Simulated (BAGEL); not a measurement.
**GaH2Br (SMILES [GaH2][Br]): PBE0/aug-cc-pVDZ (density fitting with qzvpp-jkfit)**

Aim: the energy change on altering one bond length of GaH2Br at PBE0/aug-cc-pVDZ (density fitting with qzvpp-jkfit), from 2 runs. 

The calculation is run with BAGEL 1.2.2.

3 further runs of the same task are left out: 2 that didn't finish, 1 set aside as unsound or not needed.

## Step 1: The molecule

GaH2Br has 4 atoms, charge 0, and is taken as a singlet. As SMILES, `[GaH2][Br]`. Geometry: relaxed at PBE0-D4/def2-TZVP.

Bond lengths: Ga1–Br2 2.294 Å, Ga1–H3 1.557 Å, Ga1–H4 1.557 Å. Angles: Br2–Ga1–H3 115.4°, Br2–Ga1–H4 115.4°, H3–Ga1–H4 129.2°.

## Step 2: A single-point energy at PBE0/aug-cc-pVDZ (density fitting with qzvpp-jkfit)

Input file input.json:

```json
{ "bagel" : [

{
  "title" : "molecule",
  "basis" : "aug-cc-pvdz.json",
  "df_basis" : "qzvpp-jkfit",
  "angstrom" : "true",
  "geometry" : [
    { "atom" : "Ga", "xyz" : [      -0.204200,       0.020100,      -0.098100 ] },
    { "atom" : "Br", "xyz" : [       1.883000,      -0.317000,       0.792600 ] },
    { "atom" : "H", "xyz" : [      -1.324000,      -0.909600,       0.453800 ] },
    { "atom" : "H", "xyz" : [      -0.299300,       1.146100,      -1.168600 ] }
  ]
},

{
  "title" : "ks",
  "xc_func" : "pbe0"
},

{
  "title" : "print",
  "file" : "orbitals.molden",
  "orbitals" : "true"
}

]}
```

The basis set aug-cc-pVDZ is read from a file made from the Basis Set Exchange's data (not shown).

Started as:

```console
$ BAGEL_NUM_THREADS=1 BAGEL input.json > input.out
```

The log of the run:

```text
* using 1 threads per process

  ===============================================================
  ===============================================================

  *** Geometry ***

  { "atom" : "Ga", "xyz" : [     -0.385882,      0.037983,     -0.185382 ] },
  { "atom" : "Br", "xyz" : [      3.558354,     -0.599043,      1.497797 ] },
  { "atom" : "H", "xyz" : [     -2.501997,     -1.718895,      0.857558 ] },
  { "atom" : "H", "xyz" : [     -0.565595,      2.165815,     -2.208334 ] },

  Number of auxiliary basis functions:      568

  Since a DF basis is specified, we compute 2- and 3-index integrals:
    o Being stored without compression. Storage requirement is 0.037 GB

  Number of basis functions:       90
  Number of electrons      :       68

    * METHOD: MOLECULE                             0.38

  *** Kohn-Sham DFT ***

    * Removing 5110 points whose weight is below 1.00e-10
    * Grid points: 54514

  === Nuclear Repulsion ===
   282.8276995302

       - DIIS with orbital gradients will be used.

  === KS iteration (pbe0 / aug-cc-pvdz.json) ===
      0      -4485.91348563          0.06600375           0.31
      1      -4346.97349057          0.18355703           0.30
      2      -4395.25397794          0.10907930           0.30
      3      -4481.61127386          0.06002914           0.30
      4      -4493.13196394          0.07550733           0.31
      5      -4498.97275762          0.02745750           0.31
      6      -4499.59087676          0.00886519           0.32
      7      -4499.61984492          0.00469040           0.32
      8      -4499.62083365          0.00502432           0.32
      9      -4499.63627627          0.00134394           0.32
     10      -4499.63797500          0.00011555           0.31
     11      -4499.63798570          0.00001590           0.31
     12      -4499.63798589          0.00000158           0.31
     13      -4499.63798589          0.00000035           0.30
     14      -4499.63798589          0.00000009           0.32
     15      -4499.63798589          0.00000002           0.31
     16      -4499.63798589          0.00000000           0.32
    * SCF iteration converged.

    * Permanent dipole moment:
           (    0.675606,    -0.109087,     0.288246) a.u.

    * METHOD: KS                                   5.56

    * METHOD: PRINT                                0.02

  ===============================================================
```

It took 6.3 s on 1 thread of Arm Neoverse V1, shared host; peak memory 0.3 GiB.

## Step 3: The distorted shape, same level

Input file input.json:

```json
{ "bagel" : [

{
  "title" : "molecule",
  "basis" : "aug-cc-pvdz.json",
  "df_basis" : "qzvpp-jkfit",
  "angstrom" : true,
  "geometry" : [
    { "atom" : "Ga", "xyz" : [   -0.175672,   -0.317676,    0.223028 ] },
    { "atom" : "Br", "xyz" : [    1.911528,   -0.654776,    1.113728 ] },
    { "atom" : "H", "xyz" : [   -1.295472,   -1.247376,    0.774928 ] },
    { "atom" : "H", "xyz" : [   -0.299300,    1.146100,   -1.168600 ] }
  ]
},
{
  "title" : "ks",
  "xc_func" : "pbe0"
},
{
  "title" : "print",
  "file" : "orbitals.molden",
  "orbitals" : true
}

]}
```

The basis set aug-cc-pVDZ is read from a file made from the Basis Set Exchange's data (not shown).

Started as:

```console
$ BAGEL_NUM_THREADS=1 BAGEL input.json > input.out
```

The log of the run:

```text
* using 1 threads per process

  ===============================================================
  ===============================================================

  *** Geometry ***

  { "atom" : "Ga", "xyz" : [     -0.331972,     -0.600321,      0.421462 ] },
  { "atom" : "Br", "xyz" : [      3.612264,     -1.237347,      2.104641 ] },
  { "atom" : "H", "xyz" : [     -2.448087,     -2.357199,      1.464402 ] },
  { "atom" : "H", "xyz" : [     -0.565595,      2.165815,     -2.208334 ] },

  Number of auxiliary basis functions:      568

  Since a DF basis is specified, we compute 2- and 3-index integrals:
    o Being stored without compression. Storage requirement is 0.037 GB

  Number of basis functions:       90
  Number of electrons      :       68

    * METHOD: MOLECULE                             0.38

  *** Kohn-Sham DFT ***

    * Removing 4826 points whose weight is below 1.00e-10
    * Grid points: 54798

  === Nuclear Repulsion ===
   279.7928297766

       - DIIS with orbital gradients will be used.

  === KS iteration (pbe0 / aug-cc-pvdz.json) ===
      0      -4486.02725975          0.06266154           0.33
      1      -4346.44344282          0.18003135           0.31
      2      -4396.31753955          0.10512230           0.31
      3      -4481.55364545          0.05508723           0.30
      4      -4491.47095909          0.05972587           0.31
      5      -4499.12666668          0.02256852           0.30
      6      -4499.53429777          0.00971911           0.30
      7      -4499.58362004          0.00515181           0.30
      8      -4499.59935102          0.00244949           0.30
      9      -4499.60406570          0.00098905           0.30
     10      -4499.60495814          0.00012905           0.30
     11      -4499.60497128          0.00001807           0.30
     12      -4499.60497150          0.00000807           0.29
     13      -4499.60497153          0.00000132           0.29
     14      -4499.60497153          0.00000030           0.30
     15      -4499.60497153          0.00000014           0.29
     16      -4499.60497153          0.00000004           0.29
     17      -4499.60497153          0.00000002           0.29
     18      -4499.60497153          0.00000000           0.30
    * SCF iteration converged.

    * Permanent dipole moment:
           (    0.602798,     0.127143,     0.049035) a.u.

    * METHOD: KS                                   5.98

    * METHOD: PRINT                                0.02

  ===============================================================
```

Wall time 6.6 s (1 thread of Arm Neoverse V1, shared host); peak memory 0.3 GiB.

## Step 4: Results

Level: PBE0/aug-cc-pVDZ (density fitting with qzvpp-jkfit).

| quantity | value |
| --- | --- |
| first shape: total energy | -4499.63799 Eh |
| first shape: dipole moment | 1.89 D |
| first shape: HOMO energy | -8.08 eV |
| first shape: LUMO energy | -1.96 eV |
| first shape: HOMO–LUMO gap | 6.12 eV |
| distorted shape: total energy | -4499.60497 Eh |
| distorted shape: dipole moment | 1.57 D |
| distorted shape: HOMO energy | -7.96 eV |
| distorted shape: LUMO energy | -2.05 eV |
| distorted shape: HOMO–LUMO gap | 5.92 eV |
| energy change with the Ga1–H4 bond stretched from 1.557 to 2.024 Å | 0.898 eV |

With the Ga1–H4 bond stretched from 1.557 to 2.024 Å the energy rises by 0.90 eV (86.7 kJ/mol). The first shape isn't relaxed at this level, so the change isn't measured from a minimum.
